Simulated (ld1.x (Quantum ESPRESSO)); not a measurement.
# Pseudopotential generation for P: TM, PBEsol

Aim: build the potential from the settings below, then test how well it stands in for the atom: other configurations, scattering, ghost states and the plane-wave cutoff that it needs.

Method: ld1.x (Quantum ESPRESSO) 7.5, PBEsol, scalar-relativistic.

### 1 Settings

Typed settings, in words:

- element: phosphorus (P, Z = 15)
- type: norm-conserving Troullier–Martins (Kleinman–Bylander form)
- frozen core: [He]
- valence charge: 13
- reference configuration: 2s2 2p6 3s2 3p3
- partial waves: 2p (bound): rc 0.90 bohr; 2s (bound): rc 0.45 bohr
- occupied shells without a wave: 3p, 3s
- local potential: the s channel
- core correction: not asked for

An earlier all-electron run gives the scale for the radii.

All-electron outer shells of the reference configuration (PBEsol, scalar-relativistic, ld1.x):

```
shell  level (eV)  outermost node (bohr)  outermost maximum (bohr)
   1s    -2080.27                      –                      0.07
   2s     -173.57                   0.14                      0.42
   2p     -124.33                      –                      0.36
   3s      -13.92                   0.66                      1.58
   3p       -5.48                   0.64                      1.83
```

### 2 The generation run

File P.in:

```
 &input
   title='P', zed=15., rel=1, dft='PBESOL', iswitch=3,
   config='[Ne] 3s2 3p3',
   nld=2, rlderiv=1.00, eminld=-15.0, emaxld=5.0, deld=0.04
 /
 &inputp
   pseudotype=2, tm=.true., lloc=0,
   nlcc=.false.,
   file_pseudopw='P.UPF', file_wfcaegen='ae.wfc', file_wfcncgen='nc.wfc', file_beta='beta', file_chi='chi'
 /
2
2P  2  1   6.00   0.00  0.90  0.90  0.0
2S  1  0   2.00   0.00  0.45  0.45  0.0
 &test
   configts(1)='2s2 2p6 3s2 3p3'
 /
```

Launch:

```console
$ ld1.x < P.in > P.out
```

Output in P.out (without the banner and most projector matrices):

```text
     Program LD1 v.7.5
     --------------------------- All-electron run ----------------------------

     P
     scalar relativistic calculation

     atomic number is 15.00
     dft =PBESOL   lsd =0 sic =0 latt =0  beta=0.20 tr2=1.0E-14
     Exchange-correlation= PBESOL
                           (   1   4  10   8   0   0   0)
     mesh =1147 r(mesh) = 101.18493 a.u. xmin = -7.00 dx = 0.01250
     1 Ry =  13.60569312 eV, c = 137.03599908

     n l     nl                  e(Ry)          e(Ha)          e(eV)
     1 0     1S 1( 2.00)      -152.8972       -76.4486     -2080.2726
     2 0     2S 1( 2.00)       -12.7571        -6.3785      -173.5690
     2 1     2P 1( 6.00)        -9.1382        -4.5691      -124.3309
     3 0     3S 1( 2.00)        -1.0229        -0.5114       -13.9170
     3 1     3P 1( 3.00)        -0.4027        -0.2014        -5.4796

     final scf error:  1.2E-15 reached in  22 iterations

     Etot =    -682.627528 Ry,    -341.313764 Ha,   -9287.620662 eV

     Ekin =     684.620664 Ry,     342.310332 Ha,    9314.738661 eV
     Encl =   -1629.358797 Ry,    -814.679399 Ha,  -22168.555779 eV
     Eh   =     306.879675 Ry,     153.439837 Ha,    4175.310678 eV
     Exc  =     -44.769070 Ry,     -22.384535 Ha,    -609.114222 eV

     normalization and overlap integrals

     s(1S/1S) =  1.000000  <r> =   0.1037  <r2> =    0.0145  r(max) =   0.0675
     s(2S/2S) =  1.000000  <r> =   0.5205  <r2> =    0.3231  r(max) =   0.4187
     s(2P/2P) =  1.000000  <r> =   0.4857  <r2> =    0.2962  r(max) =   0.3559
     s(3S/3S) =  1.000000  <r> =   1.8976  <r2> =    4.1944  r(max) =   1.5753
     s(3P/3P) =  1.000000  <r> =   2.3706  <r2> =    6.7667  r(max) =   1.8302

     ------------------------ End of All-electron run ------------------------

     --------------------- Generating NC pseudopotential ---------------------

      Generating local pot.: lloc=0, matching radius rcloc =   0.4500

      Wfc   2P  rcut= 0.898  Using Troullier-Martins method

     ------------------- End of pseudopotential generation -------------------

     [... the all-electron block is printed once more ...]


     Computing logarithmic derivative in   0.99822
     Computing logarithmic derivative in   0.99822
     Computing the partial wave expansion
       no projector for channel:   0
     R is outside the sphere for l=    1 j= 0.00

     ---------------------- Testing the pseudopotential ----------------------

     P
     scalar relativistic calculation

     atomic number is 15.00   valence charge is 13.00
     dft =PBESOL   lsd =0 sic =0 latt =0  beta=0.20 tr2=1.0E-14
     mesh =1147 r(mesh) = 101.18493 xmin = -7.00 dx = 0.01250

     n l     nl             e AE (Ry)        e PS (Ry)    De AE-PS (Ry)
     1 0     2S   1( 2.00)      -12.75708      -12.75793        0.00085
     2 1     2P   1( 6.00)       -9.13816       -9.13817        0.00002
     2 0     3S   1( 2.00)       -1.02288       -1.02581        0.00293
     3 1     3P   1( 3.00)       -0.40274       -0.38713       -0.01561  !

     eps = 9.3E-15  iter = 16

     Etot =    -682.627528 Ry,    -341.313764 Ha,   -9287.620662 eV
     Etotps =  -245.087420 Ry,    -122.543710 Ha,   -3334.584221 eV

     Ekin =     167.197482 Ry,      83.598741 Ha,    2274.837626 eV
     Encl =    -488.823424 Ry,    -244.411712 Ha,   -6650.781493 eV
     Ehrt =     169.134683 Ry,      84.567341 Ha,    2301.194591 eV
     Ecxc =     -24.779901 Ry,     -12.389951 Ha,    -337.147729 eV
     Epseu=     -67.816260 Ry,     -33.908130 Ha,    -922.687217 eV

     ---------------------- End of pseudopotential test ----------------------
```

Wall time 1.1 s (1 thread of Neoverse-V1, shared host). (Generation and the later configuration tests together.)

All-electron and pseudo partial waves u(r) = r·R(r), from the program's wave files:

| r (bohr) | 2p AE | 2p PS |
| --- | --- | --- |
| 0.045 | 0.1569 | 0.0524 |
| 0.090 | 0.4561 | 0.2020 |
| 0.135 | 0.7579 | 0.4264 |
| 0.180 | 1.0075 | 0.6925 |
| 0.225 | 1.1897 | 0.9615 |
| 0.270 | 1.3064 | 1.1968 |
| 0.315 | 1.3663 | 1.3709 |
| 0.360 | 1.3808 | 1.4699 |
| 0.405 | 1.3607 | 1.4949 |
| 0.450 | 1.3156 | 1.4584 |
| 0.495 | 1.2532 | 1.3789 |
| 0.540 | 1.1798 | 1.2755 |
| 0.585 | 1.1000 | 1.1638 |
| 0.630 | 1.0176 | 1.0545 |
| 0.675 | 0.9352 | 0.9531 |
| 0.720 | 0.8547 | 0.8616 |
| 0.765 | 0.7773 | 0.7792 |
| 0.810 | 0.7042 | 0.7044 |
| 0.855 | 0.6356 | 0.6356 |
| 0.900 | 0.5720 | 0.5720 |
| 0.945 | 0.5134 | 0.5134 |
| 0.990 | 0.4597 | 0.4597 |
| 1.035 | 0.4109 | 0.4109 |
| 1.080 | 0.3667 | 0.3667 |
| 1.125 | 0.3267 | 0.3267 |
| 1.170 | 0.2908 | 0.2908 |

### 3 Transferability test

File P.test.in:

```
 &input
   title='P', zed=15., rel=1, dft='PBESOL', iswitch=2,
   config='[Ne] 3s2 3p3'
 /
 &test
   file_pseudo='P.UPF', nconf=8,
   configts(1)='2s2 2p6 3s2 3p3',
   configts(2)='2s2 2p6 3s2 3p2',
   configts(3)='2s2 2p6 3s2 3p1',
   configts(4)='2s2 2p6 3s2 3p0',
   configts(5)='2s2 2p6 3s0 3p5',
   configts(6)='2s2 2p6 3s2 3p3.3',
   configts(7)='2s2 2p5 3s2 3p3',
   configts(8)='2s2 2p6 3s1 3p3'
 /
```

Launch:

```console
$ ld1.x < P.test.in > P.test.out
```

P.test.out, the pseudopotential blocks:

```text
     ---------------------- Testing the pseudopotential ----------------------

     P
     scalar relativistic calculation

     atomic number is 15.00   valence charge is 13.00
     dft =PBESOL   lsd =0 sic =0 latt =0  beta=0.20 tr2=1.0E-14
     mesh =1147 r(mesh) = 101.18493 xmin = -7.00 dx = 0.01250

     n l     nl             e AE (Ry)        e PS (Ry)    De AE-PS (Ry)
     1 0     2S   1( 2.00)      -12.75708      -12.75793        0.00085
     2 1     2P   1( 6.00)       -9.13816       -9.13817        0.00002
     2 0     3S   1( 2.00)       -1.02288       -1.02581        0.00293
     3 1     3P   1( 3.00)       -0.40274       -0.38713       -0.01561  !

     eps = 5.4E-15  iter = 19

     Etot =    -682.627529 Ry,    -341.313765 Ha,   -9287.620682 eV
     Etotps =  -245.087419 Ry,    -122.543710 Ha,   -3334.584214 eV

     Ekin =     167.197482 Ry,      83.598741 Ha,    2274.837631 eV
     Encl =    -488.823423 Ry,    -244.411712 Ha,   -6650.781487 eV
     Ehrt =     169.134683 Ry,      84.567341 Ha,    2301.194587 eV
     Ecxc =     -24.779901 Ry,     -12.389951 Ha,    -337.147729 eV
     Epseu=     -67.816260 Ry,     -33.908130 Ha,    -922.687216 eV

     ---------------------- End of pseudopotential test ----------------------

     ---------------------- Testing the pseudopotential ----------------------

     P
     [...]
     n l     nl             e AE (Ry)        e PS (Ry)    De AE-PS (Ry)
     1 0     2S   1( 2.00)      -13.53773      -13.52215       -0.01558  !
     2 1     2P   1( 6.00)       -9.92029       -9.90261       -0.01768  !
     2 0     3S   1( 2.00)       -1.70722       -1.70192       -0.00531  !
     3 1     3P   1( 2.00)       -1.04225       -1.01526       -0.02699  !

     eps = 8.8E-15  iter = 23

     Etot =    -681.914725 Ry,    -340.957363 Ha,   -9277.922487 eV
     Etotps =  -244.395808 Ry,    -122.197904 Ha,   -3325.174358 eV
     dEtot_ae =       0.712804 Ry
     dEtot_ps =       0.691612 Ry,   Delta E=       0.021193 Ry

     [...]
     ---------------------- End of pseudopotential test ----------------------

     ---------------------- Testing the pseudopotential ----------------------

     P
     [...]
     n l     nl             e AE (Ry)        e PS (Ry)    De AE-PS (Ry)
     1 0     2S   1( 2.00)      -14.48530      -14.44969       -0.03561  !
     2 1     2P   1( 6.00)      -10.87084      -10.83066       -0.04018  !
     2 0     3S   1( 2.00)       -2.49135       -2.47784       -0.01351  !
     3 1     3P   1( 1.00)       -1.78162       -1.74165       -0.03997  !

     eps = 9.9E-15  iter = 18

     Etot =    -680.510043 Ry,    -340.255022 Ha,   -9258.810817 eV
     Etotps =  -243.024334 Ry,    -121.512167 Ha,   -3306.514503 eV
     dEtot_ae =       2.117486 Ry
     dEtot_ps =       2.063086 Ry,   Delta E=       0.054400 Ry

     [...]
     ---------------------- End of pseudopotential test ----------------------

     ---------------------- Testing the pseudopotential ----------------------

     P
     [...]
     n l     nl             e AE (Ry)        e PS (Ry)    De AE-PS (Ry)
     1 0     2S   1( 2.00)      -15.57769      -15.51669       -0.06100  !
     2 1     2P   1( 6.00)      -11.96794      -11.89851       -0.06942  !
     2 0     3S   1( 2.00)       -3.34810       -3.32505       -0.02305  !
     3 1     3P   1( 0.00)       -2.59566       -2.53948       -0.05618  !

     eps = 9.8E-15  iter = 16

     Etot =    -678.326721 Ry,    -339.163360 Ha,   -9229.105201 eV
     Etotps =  -240.888618 Ry,    -120.444309 Ha,   -3277.456618 eV
     dEtot_ae =       4.300809 Ry
     dEtot_ps =       4.198801 Ry,   Delta E=       0.102008 Ry

     [...]
     ---------------------- End of pseudopotential test ----------------------

     ---------------------- Testing the pseudopotential ----------------------

     P
     [...]
     n l     nl             e AE (Ry)        e PS (Ry)    De AE-PS (Ry)
     1 0     2S   1( 2.00)      -12.97579      -13.01421        0.03842  !
     2 1     2P   1( 6.00)       -9.35475       -9.39538        0.04064  !
     2 0     3S   1( 0.00)       -1.12217       -1.13408        0.01191  !
     3 1     3P   1( 5.00)       -0.48235       -0.47093       -0.01142  !

     eps = 8.7E-15  iter = 23

     Etot =    -681.366871 Ry,    -340.683435 Ha,   -9270.468547 eV
     Etotps =  -243.784755 Ry,    -121.892378 Ha,   -3316.860567 eV
     dEtot_ae =       1.260659 Ry
     dEtot_ps =       1.302664 Ry,   Delta E=      -0.042005 Ry

     [...]
     ---------------------- End of pseudopotential test ----------------------

     ---------------------- Testing the pseudopotential ----------------------

     P
     [...]
     n l     nl             e AE (Ry)        e PS (Ry)    De AE-PS (Ry)
     1 0     2S   1( 2.00)      -12.56166      -12.56706        0.00540  !
     2 1     2P   1( 6.00)       -8.94254       -8.94729        0.00475
     2 0     3S   1( 2.00)       -0.84353       -0.84925        0.00572  !
     3 1     3P   1( 3.30)       -0.23614       -0.22391       -0.01224  !

     eps = 3.8E-16  iter = 18

     Etot =    -682.723009 Ry,    -341.361504 Ha,   -9288.919748 eV
     Etotps =  -245.178729 Ry,    -122.589364 Ha,   -3335.826542 eV
     dEtot_ae =      -0.095480 Ry
     dEtot_ps =      -0.091309 Ry,   Delta E=      -0.004170 Ry

     [...]
     ---------------------- End of pseudopotential test ----------------------

     ---------------------- Testing the pseudopotential ----------------------

     P
     [...]
     n l     nl             e AE (Ry)        e PS (Ry)    De AE-PS (Ry)
     1 0     2S   1( 2.00)      -15.02970      -15.04175        0.01205  !
     2 1     2P   1( 5.00)      -11.51990      -11.46663       -0.05327  !
     2 0     3S   1( 2.00)       -1.93937       -1.94836        0.00899  !
     3 1     3P   1( 3.00)       -1.21713       -1.18144       -0.03569  !

     eps = 7.4E-15  iter = 22

     Etot =    -672.327375 Ry,    -336.163687 Ha,   -9147.479937 eV
     Etotps =  -234.809704 Ry,    -117.404852 Ha,   -3194.748779 eV
     dEtot_ae =      10.300155 Ry
     dEtot_ps =      10.277715 Ry,   Delta E=       0.022440 Ry

     [...]
     ---------------------- End of pseudopotential test ----------------------

     ---------------------- Testing the pseudopotential ----------------------

     P
     [...]
     n l     nl             e AE (Ry)        e PS (Ry)    De AE-PS (Ry)
     1 0     2S   1( 2.00)      -13.64657      -13.65257        0.00600  !
     2 1     2P   1( 6.00)      -10.02795      -10.03351        0.00555  !
     2 0     3S   1( 1.00)       -1.75782       -1.75856        0.00075
     3 1     3P   1( 3.00)       -1.08595       -1.06277       -0.02317  !

     eps = 5.0E-15  iter = 17

     Etot =    -681.246262 Ry,    -340.623131 Ha,   -9268.827582 eV
     Etotps =  -243.704528 Ry,    -121.852264 Ha,   -3315.769016 eV
     dEtot_ae =       1.381267 Ry
     dEtot_ps =       1.382892 Ry,   Delta E=      -0.001624 Ry

     [...]
     ---------------------- End of pseudopotential test ----------------------
```

Excitation and ionisation energies from 2s2 2p6 3s2 3p3, with the error of the potential.

| valence configuration | charge | ΔE all-electron (eV) | error AE − PS (meV) |
| --- | --- | --- | --- |
| 2s2 2p6 3s2 3p2 | +1 | 9.698 | +288 |
| 2s2 2p6 3s2 3p1 | +2 | 28.810 | +740 |
| 2s2 2p6 3s2 3p0 | +3 | 58.515 | +1388 |
| 2s2 2p6 3s0 3p5 | 0 | 17.152 | -572 |
| 2s2 2p6 3s2 3p3.3 | -0.3 | -1.299 | -57 |
| 2s2 2p5 3s2 3p3 | +1 | 140.141 | +305 |
| 2s2 2p6 3s1 3p3 | +1 | 18.793 | -22 |

### 4 Does it scatter like the atom?

Taken from the files of the generation run. The phase is arctan(r·u′/u) with u = r·R, unwrapped, with energies in Ry. A pole is an energy at which the radial function vanishes at the test radius. The pseudo phase is shifted by a multiple of π to meet the all-electron one at the reference energy. Levels narrower than the energy grid can be missing from the poles. The last column is the largest difference on the grid between −1 and +1 Ry.

| channel | radius (bohr) | reference (Ry) | poles AE | poles PS | window around the reference with phases within 0.05 rad (Ry) | largest difference near zero (rad) |
| --- | --- | --- | --- | --- | --- | --- |
| s | 1.00 | -12.76 | -11.34 | -11.34 | the whole range | 0.004 |
| p | 1.00 | -9.14 | -7.92 | -7.91 | below 2.4 | 0.028 |

Phases (rad) along the scan:

| E (Ry) | p AE | p PS | s AE | s PS |
| --- | --- | --- | --- | --- |
| -15.00 | 1.224 | 1.226 | 0.864 | 0.864 |
| -14.04 | 1.191 | 1.193 | 0.210 | 0.208 |
| -13.08 | 1.142 | 1.144 | -1.032 | -1.033 |
| -12.12 | 1.056 | 1.059 | -1.444 | -1.445 |
| -11.16 | 0.867 | 0.871 | -1.590 | -1.590 |
| -10.20 | 0.190 | 0.195 | -1.666 | -1.666 |
| -9.24 | -1.115 | -1.115 | -1.715 | -1.715 |
| -8.28 | -1.506 | -1.506 | -1.752 | -1.752 |
| -7.32 | -1.645 | -1.643 | -1.784 | -1.784 |
| -6.36 | -1.719 | -1.716 | -1.812 | -1.812 |
| -5.40 | -1.770 | -1.766 | -1.840 | -1.840 |
| -4.44 | -1.812 | -1.806 | -1.868 | -1.869 |
| -3.48 | -1.850 | -1.843 | -1.898 | -1.899 |
| -2.52 | -1.887 | -1.878 | -1.932 | -1.933 |
| -1.56 | -1.927 | -1.914 | -1.970 | -1.972 |
| -0.60 | -1.971 | -1.954 | -2.015 | -2.017 |
| 0.36 | -2.023 | -1.999 | -2.069 | -2.072 |
| 1.32 | -2.086 | -2.053 | -2.136 | -2.141 |
| 2.28 | -2.166 | -2.119 | -2.223 | -2.230 |
| 3.24 | -2.271 | -2.203 | -2.338 | -2.348 |
| 4.20 | -2.415 | -2.312 | -2.493 | -2.508 |

### 5 Cutoff and ghost test in a Bessel basis

This step uses the generator's waves and projectors in a separate script. Basis: spherical Bessel functions vanishing at 20 bohr, q² up to the cutoff; potential fixed at the reference.

Even at 400 Ry an occupied level stays 18 mRy from its reference, so no cutoffs are read. The ghost test is not conclusive.

### 6 Outcome

| quantity | value |
| --- | --- |
| cutoffs | not determined |
| bound ghosts | not determined |
| largest miss of a reference level | 212 meV (3p) |
| largest test error (AE − PS) | +1388 meV, for 2s2 2p6 3s2 3p0 |
| largest phase difference near zero energy, channels read | 0.028 rad |

In words: Already in the reference configuration the 3p level is off by 212 meV; it has no partial wave or projector of its own. By total energies transferability is poor: the largest error is 1388 meV on 58.5 eV, for 2s2 2p6 3s2 3p0. That test lies far up in energy; among those under 40 eV, nearer to bonding, the largest error is 740 meV. Even at 400 Ry an occupied level stays 18 mRy from its reference, so no cutoffs are read. Ghosts could not be judged. Near zero energy the phases of the channels with partial waves agree within 0.028 rad. These are tests on the free atom; a crystal test is still owed.
